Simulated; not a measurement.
This was printed by a script on the program's Python interface, for a single point in a Gaussian basis of C₃H₇ClSi, SMILES C=C[SiH2]CCl. What did the script look like? Level of theory: Hartree-Fock, def2-SVPD basis, multiplicity 1.

```xyz
12

C    -1.9562    0.4145    0.3475
C    -1.2653   -0.4907   -0.3458
Si    0.5040   -0.8476    0.0468
C     1.5233    0.6995   -0.1856
Cl    3.2269    0.3467    0.1798
H    -2.9951    0.6082    0.1015
H    -1.4970    0.9674    1.1615
H    -1.7440   -1.0337   -1.1541
H     1.0003   -1.8981   -0.8543
H     0.6140   -1.3039    1.4402
H     1.1552    1.4917    0.4982
H     1.4341    1.0463   -1.2356
```

`python energy_c3h7clsi.py` gives:
```text
converged              True
free_energy_ev         -23558.99682807515
reference_energy_ev    -23558.99682807515
n_frozen               0
n_occupied             [28, 28]
n_virtual              [139, 139]
mean field: -865.7771646 Ha, <S^2> = 0.0000, stability: minimum
forces (eV/A)
  C    -0.0674   -0.4490   -0.5566
  C    -0.4819    0.3748    0.1503
  Si    0.1369   -0.7337    0.1123
  C    -0.6616    0.8898   -0.3311
  Cl    0.4968    0.1415    0.0562
  H     0.0501    0.2169    0.2587
  H    -0.2499    0.0405   -0.0141
  H    -0.1987    0.1067    0.0113
  H     0.1368   -0.1528   -0.1274
  H     0.1362   -0.0345    0.2300
  H     0.4672   -0.3597   -0.5482
  H     0.2354   -0.0407    0.7587
dipole moment 2.729 D
Mulliken: [('C', 0.294), ('C', -0.394), ('Si', 0.577), ('C', -0.223), ('Cl', -0.478), ('H', -0.089), ('H', 0.108), ('H', -0.075), ('H', -0.085), ('H', -0.006), ('H', 0.159), ('H', 0.212)]
```

The script that was run (others could print the same):

`energy_c3h7clsi.py`:
```python
"""Single point of C3H7ClSi."""

import sys

import dft as az
import numpy as np


def main() -> None:
    geometry_ang = [
        ("C", [-1.9562, 0.4145, 0.3475]),
        ("C", [-1.2653, -0.4907, -0.3458]),
        ("Si", [0.504, -0.8476, 0.0468]),
        ("C", [1.5233, 0.6995, -0.1856]),
        ("Cl", [3.2269, 0.3467, 0.1798]),
        ("H", [-2.9951, 0.6082, 0.1015]),
        ("H", [-1.497, 0.9674, 1.1615]),
        ("H", [-1.744, -1.0337, -1.1541]),
        ("H", [1.0003, -1.8981, -0.8543]),
        ("H", [0.614, -1.3039, 1.4402]),
        ("H", [1.1552, 1.4917, 0.4982]),
        ("H", [1.4341, 1.0463, -1.2356]),
    ]
    c3h7clsi = az.Crystal.molecule()
    for symbol, xyz in geometry_ang:
        c3h7clsi = c3h7clsi.atom(symbol, xyz)

    setup = c3h7clsi.calculation()
    setup = setup.basis(gaussian="def2-SVPD").functional("HF")
    setup = setup.forces()
    try:
        data = setup.run(threads=1, backend="cpu").report
    except az.DftError as error:
        sys.exit(f"{type(error).__name__}: {error}")

    for key in ("converged", "free_energy_ev", "reference_energy_ev", "n_frozen", "n_occupied", "n_virtual"):
        print(f"{key:22s} {data[key]}")

    state = data["mean_field"]["state"]
    print(f"mean field: {state['energy']['hartree']:.7f} Ha, <S^2> = {abs(state['spin_squared']):.4f}, stability: {state.get('stability', {}).get('kind')}")

    symbols = [site.symbol for site in c3h7clsi.cartesian_sites]
    print("forces (eV/A)")
    for symbol, f in zip(symbols, data["forces_ev_ang"]):
        print(f"  {symbol:2s} {f[0]:9.4f} {f[1]:9.4f} {f[2]:9.4f}")

    charges = data["charge_distribution"]
    print("dipole moment", round(4.803205 * float(np.linalg.norm(charges["dipole_moment_e_ang"])), 3), "D")
    print("Mulliken:", [(s, round(q, 3)) for s, q in zip(symbols, charges["mulliken_charges_e"])])


if __name__ == "__main__":
    main()
```

Caveats:
- Total energies depend on the basis set; only differences at equal settings carry meaning.
- The geometry is a force-field or estimated start, not a minimum of this method, and the basis set is short of its limit.
- Mulliken charges are unreliable in a basis with diffuse functions.
- Timing: 7.2 s on 1 thread of Arm Neoverse V1, with other jobs on the host, peak memory 0.48 GiB.

(A comment or docstring line of the script was reworded after the run, the code is as it ran; lines on the test bed's own set-up are left out of the output.)
